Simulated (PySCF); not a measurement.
**HF/3-21G run of KOH (SMILES [OH][K])**

Aim: the energy change on altering one bond length of KOH at HF/3-21G, from 2 runs. Input form: a Python script.

Program for the calculation: PySCF 2.14.0.

9 further runs of the same task are left out: 4 that didn't finish, 5 set aside as unsound or not needed.

### Step 1. Starting point

KOH has 3 atoms, charge 0, and is taken as a singlet. SMILES: `[OH][K]`. The shape is that of a PBE0-D4/def2-TZVP optimisation.

Bond lengths: O1–K2 2.210 Å, O1–H3 0.955 Å. Angles: K2–O1–H3 180.0°.

### Step 2. A single-point energy at HF/3-21G

The input, run.py:

```python
from pyscf import gto

mol = gto.M(
    atom='''
O   -0.368800   0.046800  -0.196900
K    1.559600  -0.315600   0.819400
H   -1.201800   0.204000  -0.635700
''',
    basis='3-21g',
    max_memory=1860,
    spin=0,
    verbose=3,
)

mf = mol.RHF()
mf.conv_tol = 1e-10
mf.kernel()
if not mf.converged:
    mf = mf.newton().run(mf.mo_coeff, mf.mo_occ)

e_tot = mf.e_tot
print('E = %.10f Eh' % e_tot)
```

Run with:

```bash
OMP_NUM_THREADS=1 python run.py
```

The log of the run:

```text
converged SCF energy = -671.137716318581
E = -671.1377163186 Eh
```

Run time: 0.87 s. Hardware: 1 thread of Arm Neoverse V1, shared host; peak memory 0.11 GiB.

### Step 3. The distorted shape

The input, input.py:

```python
from pyscf import gto, scf

mol = gto.M(
    atom='''
O     -2.519003     0.430858    -1.332350
K      2.947217    -0.596398     1.548442
H     -4.093145     0.727923    -2.161561
''',
    verbose=3,
    max_memory=1860,
    basis='3-21g',
    spin=0,
    unit='bohr',
)

mf = scf.RHF(mol)
mf.conv_tol = 1e-10
mf.kernel()
if not mf.converged:
    mf = mf.newton().run(mf.mo_coeff, mf.mo_occ)

e_final = mf.e_tot
print(f'total energy: {e_final:.8f} hartree')
```

Run with:

```bash
OMP_NUM_THREADS=1 python input.py
```

The log of the run:

```text
converged SCF energy = -671.073084497301
total energy: -671.07308450 hartree
```

Run time: 0.7 s. Hardware: 1 thread of Arm Neoverse V1, shared host; peak memory 0.093 GiB.

### Step 4. What came out

At HF/3-21G:

| quantity | value |
| --- | --- |
| first shape: total energy | -671.13772 Eh |
| first shape: dipole moment | 7.38 D |
| first shape: HOMO energy | -6.89 eV |
| first shape: LUMO energy | -0.06 eV |
| first shape: HOMO–LUMO gap | 6.83 eV |
| distorted shape: total energy | -671.07308 Eh |
| distorted shape: dipole moment | 12.05 D |
| distorted shape: HOMO energy | -5.21 eV |
| distorted shape: LUMO energy | -0.60 eV |
| distorted shape: HOMO–LUMO gap | 4.61 eV |
| energy change with the O1–K2 bond stretched from 2.210 to 3.315 Å | 1.759 eV |

What this shows: With the O1–K2 bond stretched from 2.210 to 3.315 Å the energy rises by 1.76 eV (170 kJ/mol). The first shape isn't relaxed at this level, so the change isn't measured from a minimum. Mulliken charges (first shape) run from -0.99 on O1 to +0.73 on K2.
